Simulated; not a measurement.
**AgI: a single-point run**

Aim: a sound single-point run of AgI. The structure is shown as the input types it.

Computed with an electronic-structure code (density functional or hybrid calculation with the settings of its input, plane waves (as first typed), unless a step's input says otherwise).

1 further run of the same task is left out (for a known fault of the program). Runs told in other sessions of the task aren't counted.

### 1 Starting point

It takes space group Fm-3m (No. 225, cubic). Conventional cell: a = 6.125 Å, b = 6.125 Å, c = 6.125 Å, α = 90.00°, β = 90.00°, γ = 90.00°. Around Ag (site symmetry m-3m) lie 6 I at 3.06 Å. I (site symmetry m-3m) is surrounded by 6 Ag at 3.06 Å.

The input asks for a charge of -2 e on the cell.

Coordinates:

```cif
data_structure
_symmetry_space_group_name_H-M 'P 1'
_symmetry_Int_Tables_number 1
_cell_length_a 4.3311
_cell_length_b 4.3311
_cell_length_c 4.3311
_cell_angle_alpha 60.000
_cell_angle_beta 60.000
_cell_angle_gamma 60.000
_cell_volume 57.45
loop_
_atom_site_label
_atom_site_type_symbol
_atom_site_fract_x
_atom_site_fract_y
_atom_site_fract_z
_atom_site_occupancy
Ag1 Ag 0.00000 0.00000 0.00000 1
I1 I 0.50000 0.50000 0.50000 1
```

### 2 Input and run

input.yaml reads:

```yaml
crystal:
  lattice:
    - [0.0, 3.0625565719, 3.0625565719]
    - [3.0625565719, 0.0, 3.0625565719]
    - [3.0625565719, 3.0625565719, 0.0]
  atoms:
    - { symbol: Ag, position: [0.0, 0.0, 0.0] }
    - { symbol: I, position: [0.5, 0.5, 0.5] }
kpoints:
  mp_grid: { grid: [6, 6, 6] }
hamiltonian:
  xc: r2scan
scf:
  occupations: { method: fixed }
  n_extra_bands: 4
  max_iter: 84
output:
  forces: true
  stress: true
  eigenvalues: true
total_charge: -2
```

Run with:

```console
$ dft run input.yaml --threads 4 --pin off --max-ram 4608MiB --backend cpu --events-out ev --progress --plain --runs-dir out
```

What happens when this is run?

This run ends as converged. Convergence says nothing about whether the input makes sense.

In the input, total_charge is -2. The typed charge changes the electron count, so this is no longer the system that was meant.

To check: delete total_charge (the default then holds).

Time and hardware: of two timed runs behind this (inputs of 2 atoms), the shorter took 2 s of wall time and the longer 2.9 s, on 4 threads of Arm Neoverse N1. Of these: r2SCAN single point, 2 s. The hosts were shared with other jobs. The program was a development build.
